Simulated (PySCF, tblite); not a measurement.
# C₆H₈BrNO: vibronic structure

Aim: compute the vibronic structure of C₆H₈BrNO (`CC(/C=C(/Br)C=O)=C\N`).

Computed with tblite 0.8.0 and PySCF 2.14.0 and routines of our own; the level stands in each step. Atoms count from 0.

### 1 The system as given

17 atoms, charge 0, multiplicity 1; geometry from: force field or distance geometry start.

### 2 Optimising the geometry with GFN2-xTB

Job settings and geometry (Å):

```
{"job": {"kind": "relax", "xc": "GFN2-xTB", "basis": "xTB"}, "charge": 0, "multiplicity": 1}
C     -0.729900    -0.279700     1.096900
C     -0.321800     0.097600    -0.263900
C     -1.299100     0.639100    -0.999100
N     -2.595300     0.802900    -0.427500
C      0.920700    -0.062600    -0.942900
C      2.085400    -0.366100    -0.480000
Br     3.525700    -0.484300    -1.779300
C      2.450400    -0.536000     0.886000
O      1.825900    -0.452500     1.945900
H     -1.895600    -0.401400     1.101600
H     -0.577600     0.437600     1.886600
H     -0.459900    -1.340400     1.361300
H     -1.165100     0.970400    -2.004500
H     -2.908000     1.728600    -0.020800
H     -3.273700    -0.016700    -0.368600
H      0.903900     0.093300    -2.049400
H      3.507300    -0.817700     1.047600
```

Run with:

```console
$ OMP_NUM_THREADS=1 python excited_run.py task.json out
```

One launch serves the whole session: the jobs run in the order shown.

What it wrote:

```text
step      E/eV     max force
  0    -758.35099    3.605
  1    -758.83092    2.458
  2    -759.00208    1.259
  3    -759.08088    0.996
  4    -759.16776    0.967
  5    -759.27600    1.090
  6    -759.34599    0.835
  7    -759.40331    0.796
  8    -759.45931    0.478
  9    -759.49381    0.512
 10    -759.52158    0.406
 11    -759.54364    0.385
 12    -759.56319    0.388
 13    -759.58205    0.439
 14    -759.60005    0.495
 15    -759.62035    0.452
 16    -759.64225    0.417
 17    -759.66523    0.417
 18    -759.68087    0.532
 19    -759.71283    0.561
 20    -759.74526    0.532
 21    -759.78291    0.671
 22    -759.81675    0.855
 23    -759.83539    1.288
 24    -759.88600    0.490
 25    -759.91796    0.585
 26    -759.96786    0.455
 27    -759.98319    0.705
 28    -760.00412    0.441
 29    -760.02090    0.733
 30    -760.03348    0.268
 31    -760.04079    0.195
 32    -760.05118    0.238
 33    -760.05783    0.212
 34    -760.06467    0.145
 35    -760.06757    0.151
 36    -760.07039    0.190
 37    -760.07438    0.205
 38    -760.08053    0.134
 39    -760.08300    0.111
 40    -760.08461    0.112
 41    -760.08611    0.105
 42    -760.08721    0.088
 43    -760.08792    0.063
 44    -760.08848    0.052
 45    -760.08903    0.064
 46    -760.08945    0.043
 47    -760.08970    0.042
 48    -760.08987    0.031
 49    -760.09006    0.041
 50    -760.09029    0.035
 51    -760.09053    0.035
 52    -760.09078    0.038
 53    -760.09107    0.051
 54    -760.09135    0.056
 55    -760.09159    0.042
 56    -760.09181    0.039
 57    -760.09209    0.042
 58    -760.09246    0.057
 59    -760.09290    0.055
 60    -760.09329    0.059
 61    -760.09360    0.048
 62    -760.09382    0.041
 63    -760.09397    0.033
 64    -760.09412    0.044
 65    -760.09430    0.052
 66    -760.09450    0.052
 67    -760.09465    0.035
 68    -760.09472    0.025
 69    -760.09476    0.022
 70    -760.09481    0.021
 71    -760.09487    0.027
 72    -760.09496    0.031
 73    -760.09505    0.022
 74    -760.09512    0.020
 75    -760.09519    0.020
 76    -760.09527    0.021
 77    -760.09534    0.024
 78    -760.09540    0.016
 79    -760.09544    0.017
 80    -760.09548    0.016
 81    -760.09553    0.018
 82    -760.09559    0.027
 83    -760.09565    0.019
 84    -760.09570    0.016
 85    -760.09575    0.019
 86    -760.09581    0.023
 87    -760.09588    0.027
 88    -760.09595    0.022
 89    -760.09603    0.027
 90    -760.09611    0.022
 91    -760.09617    0.021
 92    -760.09623    0.021
 93    -760.09628    0.019
 94    -760.09632    0.021
 95    -760.09637    0.020
 96    -760.09642    0.015
 97    -760.09646    0.014
 98    -760.09648    0.011
 99    -760.09650    0.012
100    -760.09653    0.014
101    -760.09656    0.013
102    -760.09658    0.011
103    -760.09660    0.009
```

Hardware: 1 thread of Arm Neoverse V2, shared host.

Step by step: (not every step is listed)

```
step  energy from step 0 (eV)  largest force (eV/Å)
   0                   0.0000                3.6053
   1                  -0.4799                2.4583
   2                  -0.6511                1.2592
   3                  -0.7299                0.9955
   4                  -0.8168                0.9669
   5                  -0.9250                1.0902
   6                  -0.9950                0.8348
   7                  -1.0523                0.7958
   8                  -1.1083                0.4785
  17                  -1.3142                0.4172
  26                  -1.6169                0.4549
  35                  -1.7166                0.1514
  44                  -1.7375                0.0519
  53                  -1.7401                0.0510
  62                  -1.7428                0.0411
  71                  -1.7439                0.0269
  80                  -1.7445                0.0158
  89                  -1.7450                0.0273
  98                  -1.7455                0.0112
  99                  -1.7455                0.0117
 100                  -1.7455                0.0138
 101                  -1.7456                0.0126
 102                  -1.7456                0.0112
 103                  -1.7456                0.0094
```

Distances of close pairs at the start and the end, largest changes first:

```
  bond  before (Å)  after (Å)  change (Å)
 C0–H9       1.172      1.088      -0.085
 C2–N3       1.426      1.352      -0.074
 C4–C5       1.290      1.360      +0.070
N3–H14       1.066      1.005      -0.060
N3–H13       1.058      1.003      -0.055
C0–H11       1.126      1.088      -0.038
C4–H15       1.118      1.085      -0.033
 C0–C1       1.470      1.500      +0.030
```

The next job starts from the end point, and lists it.

### 3 Infrared spectrum with GFN2-xTB

Job settings and geometry (Å):

```
{"job": {"kind": "ir", "xc": "GFN2-xTB", "basis": "xTB"}, "charge": 0, "multiplicity": 1}
C     -0.694822    -0.573192     1.045369
C     -0.441925     0.085580    -0.278130
C     -1.428771     0.735507    -0.958161
N     -2.701787     0.912365    -0.537372
C      0.831367     0.010550    -0.910804
C      2.030207    -0.359076    -0.386604
Br     3.468709    -0.632446    -1.634123
C      2.466116    -0.490840     0.985761
O      1.916823    -0.016743     1.955398
H     -1.755028    -0.763644     1.194902
H     -0.316633     0.029238     1.869695
H     -0.174072    -1.528314     1.082133
H     -1.217495     1.151805    -1.934379
H     -3.311463     1.533497    -1.036537
H     -2.936206     0.699469     0.416880
H      0.827161     0.242383    -1.970571
H      3.430823    -1.024110     1.086635
```

What it wrote:

```text
mode    cm-1     km/mol
  1      44.9      2.16
  2      91.2      2.32
  3     119.5      2.34
  4     129.1      2.60
  5     197.2      6.05
  6     203.1      7.56
  7     232.3      8.09
  8     274.6    142.34
  9     295.4    181.75
 10     314.8     24.81
 11     338.2     27.48
 12     375.0     19.41
 13     428.0      5.14
 14     494.8     21.01
 15     511.2     19.37
 16     567.6      1.84
 17     812.7     19.67
 18     832.2      3.96
 19     849.2     29.58
 20     870.8     13.10
 21     928.6     10.22
 22     992.8     45.69
 23    1029.6     46.45
 24    1040.2      1.46
 25    1070.8      2.83
 26    1258.7      1.75
 27    1278.4    216.48
 28    1360.5      1.44
 29    1365.6     52.78
 30    1398.7     48.56
 31    1408.4     16.36
 32    1456.9     14.77
 33    1472.8    108.62
 34    1495.5     37.89
 35    1542.3    580.87
 36    1636.6    545.08
 37    1705.8    204.01
 38    2773.9    120.76
 39    3016.5      5.87
 40    3027.8     40.59
 41    3030.6      8.91
 42    3036.4     15.76
 43    3061.2     32.86
 44    3482.9     91.21
 45    3549.5     19.58
```

Hardware: 1 thread of Arm Neoverse V2, shared host.

Which atoms move in the most intense modes:

```
cm⁻¹  km/mol                                   atoms
 275   142.3              H13 30 %, N3 15 %, C0 10 %
 295   181.8                      H14 24 %, H13 23 %
1278   216.5    C2 28 %, H12 25 %, N3 22 %, H14 13 %
1473   108.6  H13 21 %, H10 21 %, H14 20 %, H11 14 %
1542   580.9               C4 42 %, C5 27 %, C1 11 %
1637   545.1                        C2 45 %, C1 23 %
1706   204.0                        C7 55 %, O8 35 %
2774   120.8                                H16 94 %
```

### 4 Vibronic structure: TDDFT HF/def2-SV(P)

Settings changed since step 3:

```diff
@@ -1,2 +1,2 @@
-{"job": {"kind": "ir", "xc": "GFN2-xTB", "basis": "xTB"}, "charge": 0, "multiplicity": 1}
+{"job": {"kind": "vib", "xc": "HF", "basis": "def2-SV(P)", "tda": false}, "charge": 0, "multiplicity": 1}
 C     -0.694822    -0.573192     1.045369
```

Method: TDDFT HF/def2-SV(P) vertical-gradient vibronic structure (displaced harmonic oscillators, Condon), gas phase.

What it wrote:

```text
final grid: 68488 points
cycle   1  E = -2932.6966615943  dE =  1.199e+00  |g| = 8.550e-01  |ddm| = 4.393e+00
cycle   2  E = -2932.8270204102  dE = -1.304e-01  |g| = 6.658e-01  |ddm| = 1.727e+00
cycle   3  E = -2932.9157788218  dE = -8.876e-02  |g| = 1.110e-01  |ddm| = 8.539e-01
cycle   4  E = -2932.9216350483  dE = -5.856e-03  |g| = 4.000e-02  |ddm| = 2.561e-01
cycle   5  E = -2932.9225094882  dE = -8.744e-04  |g| = 1.697e-02  |ddm| = 8.832e-02
cycle   6  E = -2932.9227704478  dE = -2.610e-04  |g| = 7.327e-03  |ddm| = 6.176e-02
cycle   7  E = -2932.9228317296  dE = -6.128e-05  |g| = 3.599e-03  |ddm| = 3.439e-02
cycle   8  E = -2932.9228394827  dE = -7.753e-06  |g| = 1.281e-03  |ddm| = 1.116e-02
cycle   9  E = -2932.9228412638  dE = -1.781e-06  |g| = 4.728e-04  |ddm| = 5.905e-03
cycle  10  E = -2932.9228414666  dE = -2.027e-07  |g| = 1.405e-04  |ddm| = 1.845e-03
cycle  11  E = -2932.9228414834  dE = -1.685e-08  |g| = 3.798e-05  |ddm| = 5.796e-04
cycle  12  E = -2932.9228414844  dE = -1.014e-09  |g| = 2.020e-05  |ddm| = 1.177e-04
cycle  13  E = -2932.9228414846  dE = -2.174e-10  |g| = 6.501e-06  |ddm| = 4.912e-05
converged SCF energy = -2932.9228414846

Singlet excitations (eV, f): 4.474 (0.6529)  4.653 (0.0022)  5.800 (0.1018)  6.843 (0.0843)  7.190 (0.0125)  7.484 (0.0004)

State S1  4.4736 eV  f = 0.65295  H->L 0.93
  relaxed dipole 7.590 D, largest gradient of the excitation energy 0.0777 Eh/bohr
  mode    cm-1        S   lambda/meV  Raman
   35   1542.3    1.2799     244.7   1.000
    2     91.2    7.3752      83.4   0.020
   13    428.0    1.5126      80.3   0.091
    3    119.5    4.5797      67.9   0.021
    4    129.1    1.9168      30.7   0.011
   18    832.2    0.2307      23.8   0.052
   34   1495.5    0.1280      23.7   0.094
   21    928.6    0.1915      22.0   0.054
   10    314.8    0.5109      19.9   0.017
   29   1365.6    0.0818      13.9   0.050
   36   1636.6    0.0580      11.8   0.051
   26   1258.7    0.0679      10.6   0.035
  reorganisation energy 0.7245 eV, total S 19.342, 0-0 3.7491 eV

State S3  5.7997 eV  f = 0.10179  H->L+2 0.40, H->L+1 0.23, H-1->L+2 0.09
  relaxed dipole 8.874 D, largest gradient of the excitation energy 0.0816 Eh/bohr
  mode    cm-1        S   lambda/meV  Raman
   11    338.2    6.5208     273.4   0.609
   17    812.7    1.8554     187.0   1.000
   12    375.0    2.6143     121.6   0.300
   14    494.8    1.9309     118.5   0.386
    8    274.6    3.4646     117.9   0.213
   10    314.8    1.8480      72.1   0.149
    2     91.2    5.0491      57.1   0.034
   22    992.8    0.3343      41.2   0.269
   35   1542.3    0.2007      38.4   0.390
    5    197.2    1.4220      34.8   0.045
   18    832.2    0.3357      34.6   0.190
   16    567.6    0.3968      27.9   0.104
  reorganisation energy 1.2449 eV, total S 28.103, 0-0 4.5548 eV

State S4  6.8431 eV  f = 0.08428  H-1->L 0.40, H->L+1 0.29, H->L+4 0.16
  relaxed dipole 3.510 D, largest gradient of the excitation energy 0.0492 Eh/bohr
  mode    cm-1        S   lambda/meV  Raman
    4    129.1    2.9405      47.1   0.087
   35   1542.3    0.2236      42.8   0.943
   36   1636.6    0.2105      42.7   1.000
   29   1365.6    0.1690      28.6   0.559
   34   1495.5    0.0829      15.4   0.329
   14    494.8    0.2088      12.8   0.091
    6    203.1    0.4897      12.3   0.036
   32   1456.9    0.0663      12.0   0.250
   28   1360.5    0.0683      11.5   0.224
   24   1040.2    0.0887      11.4   0.170
   44   3482.9    0.0245      10.6   0.527
    7    232.3    0.2971       8.6   0.028
  reorganisation energy 0.3137 eV, total S 5.767, 0-0 6.5294 eV
  absorption maximum 6.787 eV, width 0.478 eV

State T1  2.2489 eV  f = 0.00000  H->L 0.84
  relaxed dipole 3.724 D, largest gradient of the excitation energy 0.0966 Eh/bohr
  mode    cm-1        S   lambda/meV  Raman
   35   1542.3    1.5722     300.6   1.000
    3    119.5    7.6048     112.7   0.029
   13    428.0    1.0096      53.6   0.049
    2     91.2    2.3479      26.6   0.005
   18    832.2    0.2495      25.7   0.046
   34   1495.5    0.1157      21.5   0.069
   26   1258.7    0.1294      20.2   0.055
   15    511.2    0.2712      17.2   0.019
    6    203.1    0.6465      16.3   0.007
   21    928.6    0.1234      14.2   0.028
   10    314.8    0.3631      14.2   0.010
   11    338.2    0.2830      11.9   0.009
  reorganisation energy 0.7162 eV, total S 16.087, 0-0 1.5327 eV
```

Run time: 25 s. Hardware: 1 thread of Arm Neoverse V2, shared host; peak memory 0.88 GiB.

### 5 Results

| quantity | value |
| --- | --- |
| strongest single infrared mode (GFN2-xTB) | 1542 cm⁻¹, 581 km/mol |
| zero-point energy (GFN2-xTB) | 79.2 kcal/mol |
| S1: vertical, reorganisation, 0-0, total S (step 4, TDDFT HF/def2-SV(P), modes from GFN2-xTB) | 4.47, 0.72, 3.75 eV; 19.3 |
| S3: vertical, reorganisation, 0-0, total S (step 4, TDDFT HF/def2-SV(P), modes from GFN2-xTB) | 5.80, 1.24, 4.55 eV; 28.1 |
| S4: vertical, reorganisation, 0-0, total S (step 4, TDDFT HF/def2-SV(P), modes from GFN2-xTB) | 6.84, 0.31, 6.53 eV; 5.8 |

What this shows: No mode is imaginary among the 45: a minimum at this level. The strongest single mode, at 1542 cm⁻¹, is carried by C4, C5, C1. Unscaled tight-binding wavenumbers are off by several per cent, some by more. Its intensities can rank the bands wrongly. Steps that list no spin-orbit terms leave them out, which matters at and beside the heavy atoms. In step 4 the harmonic model is doubtful. Where the total S runs above about 15, the geometry moves far on excitation and the harmonic model is stretched, so its 0-0 value is in doubt. The vibronic model keeps the ground-state modes (from xTB) and shifts them along the gradient alone, so it can miss much of the relaxation that a full optimisation finds.
